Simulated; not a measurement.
# BaAl2Si2: the cost of one run

Program: an electronic-structure code. Level of theory: DFT PBE, scalar-relativistic, plane waves, PAW. These are calculated values, not measurements.

## Step 1: The system as given

It takes space group R-3m (No. 166, trigonal). Conventional cell: a = 3.951 Å, b = 3.951 Å, c = 27.203 Å, α = 90.00°, β = 90.00°, γ = 120.00°. Around Ba (site symmetry -3m) lie 6 Si at 3.04 Å. Al (site symmetry 3m) has 3 Si at 2.64 Å as nearest neighbours. Around Si (site symmetry 3m) lie 3 Al at 2.64 Å and 3 Ba at 3.04 Å.

As a file:

```cif
data_structure
_symmetry_space_group_name_H-M 'R-3m:H'
_symmetry_Int_Tables_number 166
_cell_length_a 3.9512
_cell_length_b 3.9512
_cell_length_c 27.2035
_cell_angle_alpha 90.000
_cell_angle_beta 90.000
_cell_angle_gamma 120.000
_cell_volume 367.80
loop_
_atom_site_label
_atom_site_type_symbol
_atom_site_symmetry_multiplicity
_atom_site_Wyckoff_symbol
_atom_site_fract_x
_atom_site_fract_y
_atom_site_fract_z
_atom_site_occupancy
Ba1 Ba 3 a 0.00000 0.00000 0.00000 1
Al1 Al 6 c 0.33333 0.66667 0.87697 1
Si1 Si 6 c 0.66667 0.33333 0.74073 1
```

This is candidate A: NaSn2As2 type (R-3m, No. 166).

(A quick probe on a coarse mesh, which set the mesh and smearing, is not shown.)

## Step 3: Rough relaxation on the coarse mesh (candidate A)

input.yaml

```yaml
crystal:
  lattice:
    - [1.975586123, 1.1406051799, 9.0678296223]
    - [-1.975586123, 1.1406051799, 9.0678296223]
    - [0.0, -2.28121036, 9.0678296223]
  atoms:
    - { symbol: Ba, position: [0.0, 0.0, 0.0] }
    - { symbol: Al, position: [0.2103, 0.2103, 0.2103] }
    - { symbol: Al, position: [0.7897, 0.7897, 0.7897] }
    - { symbol: Si, position: [0.4074, 0.4074, 0.4074] }
    - { symbol: Si, position: [0.5926, 0.5926, 0.5926] }
basis:
  ecutwfc: 420
kpoints:
  mp_grid: { grid: [6, 6, 6] }
hamiltonian:
  xc: pbe
scf:
  occupations: { method: gaussian, width: 0.1 }
  lower_state_search: "off"
output:
  forces: true
  stress: true
  eigenvalues: true
relax:
  adjacent_minimum: "off"
  f_tol: 0.04
  max_steps: 70
  cell: { stress_tol: 0.4 }
```

Started as:

```sh
dft run input.yaml --threads 1 --pin off --max-ram 2560MiB --backend cpu --events-out ev --progress --plain --runs-dir out
```

What time and memory should one allow on 1 thread of Arm Neoverse V1, shared host?

About 74 s, with a peak of 0.4 GiB.
